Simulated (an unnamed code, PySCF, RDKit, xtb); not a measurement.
**GaBNH4F: which of the isomers drawn lies lowest?**

Which of a sample of isomers of GaBNH4F is the most stable in the gas at 298.15 K, and what are its properties? The sample is small against all isomers, and the most stable one of this formula need not be in it. One structure proposed beforehand is put among the starts (marked given), to see whether the search confirms or beats it.

The funnel: GFN2-xTB relaxations, single points with a density functional, relaxations at r2SCAN-D4/def2-SVP, harmonic vibrations, and a last energy at a higher level. All values are calculated.

4 further runs of the same task are left out: 4 set aside as unsound or not needed.

### 1 Possible bonding patterns

Isomers were drawn by moving bonds and hydrogen atoms under normal valences; this is a sample, not all of them. O–O, O–halogen and N–halogen bonds and N–N–N chains are not drawn. That gives 1 candidate.

```
label         SMILES     spin
 c458  B[NH][GaH][F]  singlet
```

Candidates are built by distance geometry, with a force field where one applies, in up to four conformers (letters a to d). 2 starts with atoms placed at random are added, to find patterns that the rules miss. 10 more come from a given structure, shaken or with two atoms exchanged.

### 2 First filter: tight binding

All 15 starts are relaxed the same way. One of them, c714 (atoms placed at random), in full:

File start.xyz:

```xyz
8
c714
B     -0.278020    -1.745100    -1.564100
F      1.143140    -1.628190    -1.022720
Ga     0.237890     0.695190     0.360620
N     -1.564940    -0.750250     1.104650
H      1.543740    -0.765010    -1.210170
H     -0.772270     0.164990    -0.690790
H     -1.205950     1.269910     0.396080
H      0.153820    -0.482740    -0.992270
```

Launch:

```sh
xtb start.xyz --gfn 2 --opt
```

The log of the run (excerpt; [...] marks lines left out):

```text
* xtb version 6.7.1
[...]
          :  # basis functions                  26          :
[...]
          :  # electrons                        22          :
[...]
          :  Hamiltonian                  GFN2-xTB          :
[...]
          :  net charge                          0          :
          :  unpaired electrons                  0          :
[...]
   *** convergence criteria satisfied after 40 iterations ***
[...]
   *** GEOMETRY OPTIMIZATION CONVERGED AFTER 61 ITERATIONS ***
[...]
   *** convergence criteria satisfied after 3 iterations ***
[...]
         ::                     SUMMARY                     ::
         :::::::::::::::::::::::::::::::::::::::::::::::::::::
         :: total energy             -12.263621486669 Eh    ::
         :: gradient norm              0.000270891900 Eh/a0 ::
         :: HOMO-LUMO gap              5.876607925772 eV    ::
         ::.................................................::
         :: SCC energy               -12.350879689638 Eh    ::
         :: -> isotropic ES            0.057413089333 Eh    ::
         :: -> anisotropic ES          0.005750056463 Eh    ::
         :: -> anisotropic XC          0.002240686651 Eh    ::
         :: -> dispersion             -0.003601324960 Eh    ::
         :: repulsion energy           0.087258202969 Eh    ::
         :: add. restraining           0.000000000000 Eh    ::
         :: total charge               0.000000000000 e     ::
         :::::::::::::::::::::::::::::::::::::::::::::::::::::
[...]
        11        2.0000           -0.4008749             -10.9084 (HOMO)
        12                         -0.1849136              -5.0318 (LUMO)
[...]
     #   Z          covCN         q      C6AA      α(0)
     1   5          2.713     0.228    18.000     7.113
     2   9          0.689    -0.403    13.576     4.350
     3  31          0.689     0.338   328.041    46.312
     4   7          2.561    -0.311    28.017     7.861
     5   1          0.934    -0.114     6.065     3.850
     6   1          0.860     0.201     1.103     1.645
     7   1          0.860     0.166     1.298     1.785
     8   1          0.939    -0.106     5.758     3.752
[...]
     #   Z sym  total        # sym  WBO       # sym  WBO       # sym  WBO
 ---------------------------------------------------------------------------
     1   5      3.429 --     4      1.494     8      0.969     5      0.922
     2   9      1.074 --     3      1.063
     3  31      1.205 --     2      1.063
     4   7      3.420 --     1      1.494     7      0.958     6      0.924
     5   1      0.987 --     1      0.922
     6   1      0.960 --     4      0.924
     7   1      0.972 --     4      0.958
     8   1      0.989 --     1      0.969
 ---------------------------------------------------------------------------
[...]
molecular dipole:
                 x           y           z       tot (Debye)
 q only:        0.354       0.383      -0.465
   full:        0.437       0.376      -0.289       1.640
molecular quadrupole (traceless):
[...]
          | TOTAL ENERGY              -12.263621486669 Eh   |
          | GRADIENT NORM               0.000270891900 Eh/α |
          | HOMO-LUMO GAP               5.876607925772 eV   |
           -------------------------------------------------
[...]
```

### 3 What the search left

13 of the 15 relaxations converged; 4 ended on a minimum already found. 9 distinct structures remain:

```
label    start            SMILES after     spin  energy (kcal/mol)        note
c458c    drawn    [BH2][NH2].[F][Ga] ‡  singlet               -9.0  fell apart
 c714   random    [BH2][NH2].[F][Ga] ‡  singlet               -8.1  fell apart
 c221   random   [BH2]1[NH2][Ga][F]1 ‡  singlet                0.0            
c458a    given           B[NH][GaH][F]  singlet               19.8            
 c447  altered     [NH2][BH][GaH][F] ‡  singlet               35.4            
 c083  altered     [F][BH][NH][GaH2] ‡  singlet               36.5            
 c446  altered           B[NH][GaH][F]  triplet               84.4            
 c441  altered  [BH2][NH][Ga][F].[H] ‡  triplet               87.1  fell apart
 c307  altered  [BH2][NH][Ga][F].[H] ‡  triplet               88.7  fell apart
```

‡ marks the bonded skeleton alone, with all bonds drawn single: no Lewis structure was assigned that passes a check against the bond lengths.

GFN2-xTB has no spin polarisation, so it can't rank spin states and is rough for open shells.

### 4 Screening with a density functional

A choice of the minima (the low ones first, few conformers of a pattern, up to a cap) and the lowest that fell apart get a single point at r2SCAN-D4/def2-SVP on the tight-binding geometry, and one at HF/STO-3G for comparison. The lowest singlets are also tried as triplets at the same geometry (label ending in t). The first, c221:

File input.yaml:

```yaml
crystal:
  periodic: [false, false, false]
  atoms:
    - {symbol: B, position_ang: [0.912915, 0.006695, 0.607515]}
    - {symbol: F, position_ang: [2.256634, -0.607583, 0.005457]}
    - {symbol: Ga, position_ang: [1.508344, -1.920574, -1.410640]}
    - {symbol: "N", position_ang: [-0.118256, -0.767882, -0.264316]}
    - {symbol: H, position_ang: [-0.759157, -1.294953, 0.319963]}
    - {symbol: H, position_ang: [0.907644, -0.310620, 1.744818]}
    - {symbol: H, position_ang: [0.965910, 1.162019, 0.369308]}
    - {symbol: H, position_ang: [-0.693744, -0.122463, -0.795644]}
basis:
  gaussian:
    orbitals: def2-SVP
scf:
  lower_state_search: "off"
hamiltonian:
  xc: {name: r2SCAN}
  dispersion: d4
```

Launch:

```sh
dft run input.yaml --threads 2 --pin off --max-ram 4350MiB --events-out events.jsonl --progress --plain --runs-dir runs
```

The log of the run (excerpt; [...] marks lines left out):

```text
Warning: RAYON_NUM_THREADS=2 ignored (pool sized by the plan → 2); use --threads N
Functional definition: r2SCAN
  name "r2SCAN"
[...]
1061 factors; their error is unknown
[...]
mean field -57315.50690504 eV, -2106.3060289143 hartree, gradient 3.0e-6 eV, S^2 0.000000; 0 other end points of the search recorded, 0 dependent functions left out
reference -57315.50691586 eV, -2106.3060293120 hartree; 28, 28 occupied and 66, 66 virtual orbitals, 1061 factors
Total energy: -57315.54168509 eV, -2106.3073070577 hartree
Checks for a lower state left out: stability, starts, cluster_reference, orbital_swaps, neighbouring_geometries, increment
```

Run time: 1.8 s. Hardware: 2 threads of Arm Neoverse V1, shared host.

Relative energies in kcal/mol, each column from its lowest structure that stays in one piece:

```
 label                 SMILES     spin  GFN2-xTB  HF/STO-3G  r2SCAN-D4/def2-SVP
  c083    [F][BH][NH][GaH2] ‡  singlet      36.5        0.0                 0.0
  c221  [BH2]1[NH2][Ga][F]1 ‡  singlet       0.0       41.2                 9.1
 c458a          B[NH][GaH][F]  singlet      19.8       29.8                14.1
 c458c   [BH2][NH2].[F][Ga] ‡  singlet      -9.0       91.0                16.1
  c447    [NH2][BH][GaH][F] ‡  singlet      35.4       67.8                24.5
 c221t  [BH2]1[NH2][Ga][F]1 ‡  triplet         –          –                79.3
 c083t    [F][BH][NH][GaH2] ‡  triplet         –          –               117.3
c458at          B[NH][GaH][F]  triplet         –          –               143.0
```

‡ marks the bonded skeleton alone, with all bonds drawn single: no Lewis structure was assigned that passes a check against the bond lengths.

### 5 Relaxing the best candidates

3 candidates are relaxed at r2SCAN-D4/def2-SVP (chosen among the lowest in one piece). The first, c083:

File input.yaml:

```yaml
crystal:
  periodic: [false, false, false]
  atoms:
    - {symbol: B, position_ang: [-0.511110, -1.362472, 0.118095]}
    - {symbol: F, position_ang: [-0.784833, -2.247659, 1.075599]}
    - {symbol: Ga, position_ang: [0.496172, 1.388245, -0.492182]}
    - {symbol: N, position_ang: [-0.007180, -0.104287, 0.486422]}
    - {symbol: H, position_ang: [0.406233, 1.419117, -2.043482]}
    - {symbol: H, position_ang: [1.009287, 2.592677, 0.351970]}
    - {symbol: H, position_ang: [0.096079, -0.009791, 1.497048]}
    - {symbol: H, position_ang: [-0.704658, -1.675829, -0.993460]}
basis:
  gaussian:
    orbitals: def2-SVP
hamiltonian:
  xc: {name: r2SCAN}
  dispersion: d4
scf:
  lower_state_search: off
relax:
  f_tol: 0.003
```

Launch:

```sh
dft run input.yaml --threads 2 --pin off --max-ram 4350MiB --events-out events.jsonl --progress --plain --runs-dir runs
```

The log of the run (excerpt; [...] marks lines left out):

```text
Warning: RAYON_NUM_THREADS=2 ignored (pool sized by the plan → 2); use --threads N
[...]
Functional definition: r2SCAN
  name "r2SCAN"
[...]
1061 factors; their error is unknown
[...]
mean field -57315.90524008 eV, -2106.3206674570 hartree, gradient 3.9e-6 eV, S^2 0.000000; 0 other end points of the search recorded, 0 dependent functions left out
[...]
reference -57315.90525180 eV, -2106.3206678878 hartree; 28, 28 occupied and 66, 66 virtual orbitals, 1061 factors
relax step   1: F+E_penalty+E_count = -57315.93705191 eV  Δ(F+E_penalty+E_count) = +0.000e0 eV  max|allowed force component| = 9.561e-1 eV/Å  Δτ_max = 0.0000 Å  (16 SCF iters, accepted)
[...]
relax step   3: F+E_penalty+E_count = -57315.98545027 eV  Δ(F+E_penalty+E_count) = -1.037e-2 eV  max|allowed force component| = 1.409e-1 eV/Å  Δτ_max = 0.0690 Å  (21 SCF iters, accepted)
[...]
Total energy: -57315.99281935 eV, -2106.3238859358 hartree
Atom 0 at    -0.489708    -1.304309     0.104961 Å, force    -0.000076    -0.000060     0.000040 eV/Å
Atom 1 at    -0.803112    -2.277706     0.971614 Å, force    -0.000066    -0.000320     0.000280 eV/Å
Atom 2 at     0.489854     1.368226    -0.471085 Å, force    -0.000242    -0.000340    -0.000052 eV/Å
Atom 3 at     0.009915    -0.074827     0.580032 Å, force     0.000240     0.000568    -0.000149 eV/Å
Atom 4 at     0.320764     1.190087    -2.002713 Å, force     0.000080     0.000143    -0.000109 eV/Å
Atom 5 at     1.015057     2.614054     0.299284 Å, force     0.000047    -0.000060     0.000143 eV/Å
Atom 6 at     0.105447     0.000123     1.593197 Å, force    -0.000007     0.000019     0.000078 eV/Å
Atom 7 at    -0.648229    -1.515646    -1.075281 Å, force     0.000024     0.000049    -0.000232 eV/Å
Dipole moment:     0.143367     0.365587     0.062511 e Å
Checks for a lower state left out: stability, starts, cluster_reference, orbital_swaps, neighbouring_geometries, increment
```

Run time: 19 s. Hardware: 2 threads of Arm Neoverse V1, shared host.

Energy change by step (eV): 0.0000, -0.0380, -0.0484, -0.0196, -0.0520, -0.0554, -0.0557, -0.0557, -0.0558.

After the run. Bond lengths: B1–F2 1.340 Å, B1–N4 1.410 Å, Ga3–N4 1.849 Å, Ga3–H5 1.551 Å, Ga3–H6 1.556 Å, N4–H7 1.020 Å, B1–H8 1.209 Å. Angles: F2–B1–N4 119.9°, B1–N4–Ga3 125.5°, F2–B1–H8 118.3°, N4–B1–H8 121.9°, B1–N4–H7 115.6°, Ga3–N4–H7 118.9°, N4–Ga3–H5 116.3°, N4–Ga3–H6 115.5°, H5–Ga3–H6 128.1°.

### 6 The relaxed candidates

```
label     spin  r2SCAN-D4/def2-SVP (kcal/mol)  r2SCAN-D4/def2-SVP, relaxed (kcal/mol)  time
 c083  singlet                            0.0                                     0.0  19 s
 c221  singlet                            9.1                                     7.8  19 s
c458a  singlet                           14.1                                    13.7  19 s
```

c083: Bond lengths: B1–F2 1.340 Å, B1–N4 1.410 Å, Ga3–N4 1.849 Å, Ga3–H5 1.551 Å, Ga3–H6 1.556 Å, N4–H7 1.020 Å, B1–H8 1.209 Å. Angles: F2–B1–N4 119.9°, B1–N4–Ga3 125.5°, F2–B1–H8 118.3°, N4–B1–H8 121.9°, B1–N4–H7 115.6°, Ga3–N4–H7 118.9°, N4–Ga3–H5 116.3°, N4–Ga3–H6 115.5°, H5–Ga3–H6 128.1°.

c221: Bond lengths: B1–F2 1.553 Å, F2–Ga3 2.038 Å, B1–N4 1.566 Å, Ga3–N4 2.163 Å, N4–H5 1.021 Å, B1–H6 1.217 Å, B1–H7 1.217 Å, N4–H8 1.021 Å. Some angles: B1–F2–Ga3 98.9°, F2–B1–N4 99.0°, F2–Ga3–N4 68.7°, B1–N4–Ga3 93.5°, F2–B1–H6 107.4°, F2–B1–H7 107.4°, N4–B1–H6 112.2°, N4–B1–H7 112.3°, B1–N4–H5 114.1°, B1–N4–H8 114.1°.

c458a: Bond lengths: F2–Ga3 1.755 Å, B1–N4 1.406 Å, Ga3–N4 1.839 Å, B1–H5 1.213 Å, B1–H6 1.210 Å, N4–H7 1.019 Å, Ga3–H8 1.537 Å. Angles: F2–Ga3–N4 111.4°, B1–N4–Ga3 123.4°, F2–Ga3–H8 120.5°, N4–Ga3–H8 128.1°, B1–N4–H7 118.6°, Ga3–N4–H7 118.0°, N4–B1–H5 118.6°, N4–B1–H6 120.5°, H5–B1–H6 120.9°.

### 7 Are they minima? Harmonic frequencies

The lowest few in one piece go on as finalists. Harmonic vibrations at r2SCAN-D4/def2-SVP test each finalist and give the zero-point energy and the thermal terms. The first, c083:

File input.yaml:

```yaml
crystal:
  periodic: [false, false, false]
  atoms:
    - {symbol: B, position_ang: [-0.489708, -1.304309, 0.104961]}
    - {symbol: F, position_ang: [-0.803112, -2.277706, 0.971614]}
    - {symbol: Ga, position_ang: [0.489854, 1.368226, -0.471085]}
    - {symbol: "N", position_ang: [0.009915, -0.074827, 0.580032]}
    - {symbol: H, position_ang: [0.320764, 1.190087, -2.002713]}
    - {symbol: H, position_ang: [1.015057, 2.614054, 0.299284]}
    - {symbol: H, position_ang: [0.105447, 0.000123, 1.593197]}
    - {symbol: H, position_ang: [-0.648229, -1.515646, -1.075281]}
basis:
  gaussian: {orbitals: def2-SVP}
hamiltonian: {xc: r2scan, dispersion: d4}
scf: {lower_state_search: "off"}
phonons: {}
```

Launch:

```sh
dft run input.yaml --threads 2 --pin off --max-ram 4350MiB --events-out events.jsonl --progress --plain --runs-dir runs
```

The log of the run (excerpt; [...] marks lines left out):

```text
Warning: RAYON_NUM_THREADS=2 ignored (pool sized by the plan → 2); use --threads N
Functional definition: r2SCAN
  name "r2SCAN"
[...]
1061 factors; their error is unknown
[...]
mean field -57315.96071453 eV, -2106.3227061054 hartree, gradient 7.7e-6 eV, S^2 0.000000; 0 other end points of the search recorded, 0 dependent functions left out
[...]
reference -57315.96072600 eV, -2106.3227065268 hartree; 28, 28 occupied and 66, 66 virtual orbitals, 1061 factors
[...]
1061 factors; their error is unknown
mean field -57315.96065541 eV, -2106.3227039327 hartree, gradient 2.8e-6 eV, S^2 0.000000; 0 other end points of the search recorded, 0 dependent functions left out
[...]
reference -57315.96066687 eV, -2106.3227043541 hartree; 28, 28 occupied and 66, 66 virtual orbitals, 1061 factors
[...]
1061 factors; their error is unknown
[...]
Atom 1 at    -0.803112    -2.277706     0.971614 Å, force    -0.000067    -0.000324     0.000298 eV/Å
Atom 2 at     0.489854     1.368226    -0.471085 Å, force    -0.000247    -0.000345    -0.000050 eV/Å
Atom 3 at     0.009915    -0.074827     0.580032 Å, force     0.000253     0.000600    -0.000127 eV/Å
Atom 4 at     0.320764     1.190087    -2.002713 Å, force     0.000083     0.000147    -0.000106 eV/Å
Atom 5 at     1.015057     2.614054     0.299284 Å, force     0.000044    -0.000068     0.000138 eV/Å
Atom 6 at     0.105447     0.000123     1.593197 Å, force    -0.000008     0.000016     0.000070 eV/Å
Atom 7 at    -0.648229    -1.515646    -1.075281 Å, force     0.000023     0.000052    -0.000245 eV/Å
Dipole moment:     0.143367     0.365589     0.062511 e Å
Vibrations: 112.52 168.33 245.11 356.52 499.52 618.29 723.56 736.24 755.26 922.68 1098.66 1135.43 1177.10 1447.74 2011.56 2034.10 2620.18 3559.82 cm⁻¹, zero-point energy 1.253643 eV
Checks for a lower state left out: stability, starts, cluster_reference, orbital_swaps, neighbouring_geometries, increment
```

Run time: 75 s. Hardware: 2 threads of Arm Neoverse V1, shared host.

### 8 Thermal terms of the finalists

At 298.15 K and 1 atm, ideal gas, rigid rotor and harmonic oscillator:

```
label                 SMILES     spin  point group  lowest mode (cm⁻¹)  zero-point (kcal/mol)  G − E (kcal/mol)
 c083    [F][BH][NH][GaH2] ‡  singlet           Cs                 113                   28.9              10.3
 c221  [BH2]1[NH2][Ga][F]1 ‡  singlet           Cs                  71                   32.8              14.3
c458a          B[NH][GaH][F]  singlet           Cs                  90                   29.4              10.6
```

‡ marks the bonded skeleton alone, with all bonds drawn single: no Lewis structure was assigned that passes a check against the bond lengths.

### 9 Energies at the top level

Each finalist gets a single point at CCSD(T)/def2-SVP + MP2/def2-TZVPP - MP2/def2-SVP.

c083, CCSD(T)/def2-SVP:

Changes to input.yaml since step 7:

```diff
@@ -6,3 +6,3 @@
     - {symbol: Ga, position_ang: [0.489854, 1.368226, -0.471085]}
-    - {symbol: "N", position_ang: [0.009915, -0.074827, 0.580032]}
+    - {symbol: N, position_ang: [0.009915, -0.074827, 0.580032]}
     - {symbol: H, position_ang: [0.320764, 1.190087, -2.002713]}
@@ -13,4 +13,2 @@
   gaussian: {orbitals: def2-SVP}
-hamiltonian: {xc: r2scan, dispersion: d4}
-scf: {lower_state_search: "off"}
-phonons: {}
+correlation: {method: ccsd_t, frozen_orbitals: {B: 1, Ga: 9, "N": 1, H: 0, F: 1}}
```

Launch:

```sh
dft run input.yaml --threads 2 --pin off --max-ram 4350MiB --events-out events.jsonl --progress --plain --runs-dir runs
```

The log of the run (excerpt; [...] marks lines left out):

```text
Warning: RAYON_NUM_THREADS=2 ignored (pool sized by the plan → 2); use --threads N
Functional definition: HF
  name "HF"
[...]
941 factors; integrals over basis functions are off by at most 1.2e-3 eV
[...]
mean field -57249.32116229 eV, -2103.8737477305 hartree, gradient 2.0e-6 eV, S^2 0.000000; 0 other end points of the search recorded, 0 dependent functions left out
12 core orbitals not correlated: weight in the atoms' cores, before any rotation towards them, 1.000 or more for the frozen orbitals, at most 0.000 for the correlated occupied ones
reference -57249.32116229 eV, -2103.8737477305 hartree; 16, 16 occupied and 66, 66 virtual orbitals, 941 factors
second order -17.74766623 eV of doubles, -0.00000000 eV of singles
cycle   1  -17.58572049 eV  change    1.6e-1 eV  update   1.1e-1
[...]
cycle   9  -18.24300640 eV  change   -2.5e-6 eV  update   3.4e-5
perturbative correction -0.48622150 eV, -0.0178683107 hartree
Total energy: -57268.05039020 eV, -2104.5620341609 hartree
```

It took 5.7 s on 2 threads of Arm Neoverse V1, shared host.

### 10 c083 at MP2/def2-TZVPP

File input.yaml:

```yaml
basis:
  gaussian: {orbitals: def2-TZVPP}
crystal:
  periodic: [false, false, false]
  atoms:
    - symbol: B
      position_ang: [-0.489708, -1.304309, 0.104961]
    - symbol: F
      position_ang: [-0.803112, -2.277706, 0.971614]
    - symbol: Ga
      position_ang: [0.489854, 1.368226, -0.471085]
    - symbol: N
      position_ang: [0.009915, -0.074827, 0.580032]
    - symbol: H
      position_ang: [0.320764, 1.190087, -2.002713]
    - symbol: H
      position_ang: [1.015057, 2.614054, 0.299284]
    - symbol: H
      position_ang: [0.105447, 0.000123, 1.593197]
    - symbol: H
      position_ang: [-0.648229, -1.515646, -1.075281]
correlation: {method: mp2, frozen_orbitals: {B: 1, Ga: 9, "N": 1, H: 0, F: 1}}
```

Launch:

```sh
dft run input.yaml --threads 2 --pin off --max-ram 4350MiB --events-out events.jsonl --progress --plain --runs-dir runs
```

The log of the run:

```text
Warning: RAYON_NUM_THREADS=2 ignored (pool sized by the plan → 2); use --threads N
Functional definition: HF
  name "HF"
  exchange = exact_x
  correlation = 0
1217 factors; integrals over basis functions are off by at most 1.3e-3 eV
mean field evaluation 1: about -57258.1876 eV, gradient 4.2e1 eV
mean field evaluation 2: about -57258.2907 eV, gradient 4.2e1 eV
mean field evaluation 4: about -57262.0043 eV, gradient 3.4e0 eV
mean field evaluation 8: about -57262.0532 eV, gradient 2.7e-1 eV
mean field -57262.05344566 eV, -2104.3416505140 hartree, gradient 2.7e-6 eV, S^2 0.000000; 0 other end points of the search recorded, 0 dependent functions left out
12 core orbitals not correlated: weight in the atoms' cores, before any rotation towards them, 1.000 or more for the frozen orbitals, at most 0.000 for the correlated occupied ones
reference -57262.05344566 eV, -2104.3416505140 hartree; 16, 16 occupied and 169, 169 virtual orbitals, 1217 factors
second order -21.48252943 eV of doubles, -0.00000000 eV of singles
Total energy: -57283.53597509 eV, -2105.1311189092 hartree
```

It took 3.3 s on 2 threads of Arm Neoverse V1, shared host.

(Continued in part 2 of 2.)
